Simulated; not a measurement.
Born–Oppenheimer molecular dynamics of a periodic cell of 29 atoms, HfMg₁₂Cl₄O₁₂ (surface MgO(111), adsorbate HfCl4). It starts from a relaxed structure.

Level of theory: DFT PBEsol, scalar-relativistic, plane waves, PAW. Settings: accuracy low, PAW set soft_1, cutoff 420 eV, k mesh 2x2x1, fermi-dirac smearing 0.05 eV, no spin polarisation.

```json
{
 "ensemble": "NVT, Nosé–Hoover chain",
 "time step": "1.5 fs",
 "steps asked": "150",
 "set temperature": "300 K",
 "thermostat": "time constant 50 fs, chain length 1",
 "atoms held": "1 to 8",
 "seed": "199618"
}
```

Frames 15 fs apart, positions in Å.

Velocities at 105 fs (Å/ps):

```
Mg 0.00 0.00 0.00
O 0.00 0.00 0.00
Mg 0.00 0.00 0.00
O 0.00 0.00 0.00
Mg 0.00 0.00 0.00
O 0.00 0.00 0.00
Mg 0.00 0.00 0.00
O 0.00 0.00 0.00
Mg 6.66 0.66 2.66
O 9.04 4.21 -1.49
Mg 3.96 -6.13 1.04
O 0.15 -3.11 -0.54
Mg -4.80 0.12 -0.72
O 2.16 -4.04 5.49
Mg 3.24 -2.38 1.94
O -1.50 0.34 -1.78
Mg -2.95 -1.92 2.06
O 3.79 2.12 -7.69
Mg -1.20 3.58 3.00
O -1.40 -3.81 3.46
Mg 2.51 1.31 1.37
O -2.94 3.25 0.66
Mg 5.19 -5.46 5.29
O -3.05 4.32 4.40
Hf 1.25 -1.33 0.05
Cl -2.83 1.72 0.30
Cl 4.94 -0.35 2.67
Cl 2.19 1.85 4.91
Cl -0.28 2.70 5.12
```

```xyz
29
Lattice="5.9765 0.0000 0.0000 2.9882 5.1758 0.0000 0.0000 0.0000 20.0997" Properties=species:S:1:pos:R:3 time_fs=105 energy_less_start_eV=0.896 T=321
Mg 0.000 0.000 1.000
O 4.482 4.313 2.220
Mg 1.494 2.588 1.000
O 2.988 1.725 2.220
Mg 2.988 0.000 1.000
O 7.471 4.313 2.220
Mg 4.482 2.588 1.000
O 5.976 1.725 2.220
Mg 5.986 3.364 3.628
O 1.544 2.605 4.721
Mg 4.591 0.870 3.542
O 0.053 -0.051 4.801
Mg 3.072 3.402 3.592
O 4.440 2.666 4.741
Mg 1.479 0.892 3.624
O 3.091 -0.006 4.591
Mg 3.075 1.581 6.140
O 4.498 0.717 7.393
Mg 4.535 4.398 6.124
O 6.053 3.480 6.919
Mg 6.055 1.677 6.178
O 1.586 0.831 6.971
Mg 7.427 4.323 5.971
O 2.981 3.480 7.026
Hf 4.842 0.700 9.304
Cl 6.033 -1.403 8.685
Cl 5.893 2.770 9.593
Cl 2.656 0.837 10.037
Cl 5.833 -0.544 11.166
29
Lattice="5.9765 0.0000 0.0000 2.9882 5.1758 0.0000 0.0000 0.0000 20.0997" Properties=species:S:1:pos:R:3 time_fs=120 energy_less_start_eV=0.878 T=501
Mg 0.000 0.000 1.000
O 4.482 4.313 2.220
Mg 1.494 2.588 1.000
O 2.988 1.725 2.220
Mg 2.988 0.000 1.000
O 7.471 4.313 2.220
Mg 4.482 2.588 1.000
O 5.976 1.725 2.220
Mg 6.086 3.411 3.672
O 1.654 2.635 4.663
Mg 4.617 0.769 3.583
O 0.036 -0.047 4.718
Mg 2.991 3.417 3.587
O 4.529 2.527 4.804
Mg 1.563 0.836 3.659
O 3.063 0.009 4.600
Mg 3.055 1.601 6.173
O 4.590 0.784 7.248
Mg 4.515 4.383 6.148
O 5.987 3.412 6.977
Mg 6.060 1.705 6.209
O 1.528 0.915 7.036
Mg 7.533 4.244 6.064
O 2.966 3.514 7.090
Hf 4.860 0.681 9.300
Cl 5.986 -1.385 8.694
Cl 5.974 2.754 9.638
Cl 2.703 0.869 10.123
Cl 5.822 -0.496 11.242
29
Lattice="5.9765 0.0000 0.0000 2.9882 5.1758 0.0000 0.0000 0.0000 20.0997" Properties=species:S:1:pos:R:3 time_fs=135 energy_less_start_eV=1.331 T=465
Mg 0.000 0.000 1.000
O 4.482 4.313 2.220
Mg 1.494 2.588 1.000
O 2.988 1.725 2.220
Mg 2.988 0.000 1.000
O 7.471 4.313 2.220
Mg 4.482 2.588 1.000
O 5.976 1.725 2.220
Mg 6.125 3.463 3.705
O 1.649 2.574 4.648
Mg 4.580 0.735 3.648
O 0.068 -0.036 4.603
Mg 3.014 3.440 3.565
O 4.658 2.376 4.790
Mg 1.656 0.781 3.667
O 3.058 -0.017 4.721
Mg 3.096 1.673 6.203
O 4.673 0.828 7.242
Mg 4.517 4.317 6.147
O 5.934 3.449 7.030
Mg 5.982 1.724 6.199
O 1.523 0.943 7.140
Mg 7.569 4.222 6.153
O 3.056 3.441 7.101
Hf 4.878 0.673 9.281
Cl 5.954 -1.399 8.754
Cl 6.048 2.700 9.692
Cl 2.786 0.903 10.225
Cl 5.790 -0.431 11.293
29
Lattice="5.9765 0.0000 0.0000 2.9882 5.1758 0.0000 0.0000 0.0000 20.0997" Properties=species:S:1:pos:R:3 time_fs=150 energy_less_start_eV=1.400 T=532
Mg 0.000 0.000 1.000
O 4.482 4.313 2.220
Mg 1.494 2.588 1.000
O 2.988 1.725 2.220
Mg 2.988 0.000 1.000
O 7.471 4.313 2.220
Mg 4.482 2.588 1.000
O 5.976 1.725 2.220
Mg 6.094 3.426 3.701
O 1.615 2.504 4.724
Mg 4.530 0.795 3.671
O 0.179 -0.126 4.621
Mg 3.128 3.426 3.526
O 4.676 2.397 4.726
Mg 1.676 0.787 3.631
O 3.109 -0.094 4.895
Mg 3.132 1.676 6.228
O 4.635 0.761 7.388
Mg 4.555 4.338 6.123
O 6.021 3.554 7.082
Mg 5.957 1.732 6.153
O 1.569 0.891 7.152
Mg 7.490 4.258 6.218
O 3.161 3.357 7.137
Hf 4.895 0.685 9.254
Cl 5.973 -1.476 8.843
Cl 6.098 2.607 9.752
Cl 2.894 0.935 10.335
Cl 5.747 -0.367 11.300
29
Lattice="5.9765 0.0000 0.0000 2.9882 5.1758 0.0000 0.0000 0.0000 20.0997" Properties=species:S:1:pos:R:3 time_fs=165 energy_less_start_eV=1.534 T=503
Mg 0.000 0.000 1.000
O 4.482 4.313 2.220
Mg 1.494 2.588 1.000
O 2.988 1.725 2.220
Mg 2.988 0.000 1.000
O 7.471 4.313 2.220
Mg 4.482 2.588 1.000
O 5.976 1.725 2.220
Mg 6.079 3.325 3.668
O 1.623 2.482 4.786
Mg 4.548 0.826 3.648
O 0.227 -0.190 4.737
Mg 3.206 3.370 3.538
O 4.561 2.546 4.702
Mg 1.621 0.836 3.609
O 3.189 -0.111 4.894
Mg 3.100 1.597 6.248
O 4.550 0.720 7.305
Mg 4.598 4.417 6.112
O 6.075 3.508 7.161
Mg 6.055 1.738 6.153
O 1.574 0.840 7.072
Mg 7.487 4.293 6.241
O 3.171 3.385 7.231
Hf 4.916 0.706 9.240
Cl 6.041 -1.583 8.908
Cl 6.140 2.520 9.815
Cl 2.985 0.962 10.452
Cl 5.713 -0.334 11.283
29
Lattice="5.9765 0.0000 0.0000 2.9882 5.1758 0.0000 0.0000 0.0000 20.0997" Properties=species:S:1:pos:R:3 time_fs=180 energy_less_start_eV=1.709 T=408
Mg 0.000 0.000 1.000
O 4.482 4.313 2.220
Mg 1.494 2.588 1.000
O 2.988 1.725 2.220
Mg 2.988 0.000 1.000
O 7.471 4.313 2.220
Mg 4.482 2.588 1.000
O 5.976 1.725 2.220
Mg 6.110 3.277 3.643
O 1.623 2.498 4.766
Mg 4.610 0.790 3.634
O 0.144 -0.112 4.799
Mg 3.168 3.346 3.616
O 4.510 2.600 4.738
Mg 1.548 0.856 3.630
O 3.223 -0.061 4.695
Mg 3.055 1.560 6.244
O 4.556 0.790 7.198
Mg 4.638 4.391 6.120
O 6.027 3.353 7.203
Mg 6.165 1.744 6.192
O 1.514 0.852 7.067
Mg 7.598 4.274 6.196
O 3.129 3.418 7.268
Hf 4.936 0.720 9.229
Cl 6.115 -1.639 8.928
Cl 6.195 2.482 9.879
Cl 3.045 0.979 10.564
Cl 5.701 -0.344 11.270
29
Lattice="5.9765 0.0000 0.0000 2.9882 5.1758 0.0000 0.0000 0.0000 20.0997" Properties=species:S:1:pos:R:3 time_fs=195 energy_less_start_eV=1.473 T=432
Mg 0.000 0.000 1.000
O 4.482 4.313 2.220
Mg 1.494 2.588 1.000
O 2.988 1.725 2.220
Mg 2.988 0.000 1.000
O 7.471 4.313 2.220
Mg 4.482 2.588 1.000
O 5.976 1.725 2.220
Mg 6.123 3.344 3.635
O 1.611 2.548 4.710
Mg 4.655 0.753 3.633
O 0.029 0.014 4.767
Mg 3.058 3.373 3.697
O 4.601 2.542 4.791
Mg 1.538 0.806 3.659
O 3.117 -0.038 4.543
Mg 3.056 1.595 6.204
O 4.644 0.851 7.284
Mg 4.672 4.261 6.142
O 6.035 3.348 7.139
Mg 6.149 1.729 6.191
O 1.538 0.809 7.176
Mg 7.669 4.231 6.130
O 3.101 3.383 7.191
Hf 4.953 0.725 9.212
Cl 6.162 -1.612 8.907
Cl 6.262 2.490 9.941
Cl 3.087 0.987 10.649
Cl 5.717 -0.392 11.267
```

Of the whole run (225 fs, mean temperature of the second half 453 K): The conserved energy stayed within 0.18 meV per atom of its start (net change 0.11 meV per atom), so the integration is sound. The mean temperature of the second half is 51 % above the set value. A run of 0.23 ps of so small a system gives no equilibrium averages. Limits of this set-up: coarse k mesh, thin slab, slab without dipole correction, no dispersion correction for a molecule that may bind weakly, PAW files made for another functional, low accuracy level.

Time of the run: 14 min on 2 threads of Intel(R) Xeon(R) Platinum 8488C (Sapphire Rapids), on a shared host, peak memory 1.6 GiB.
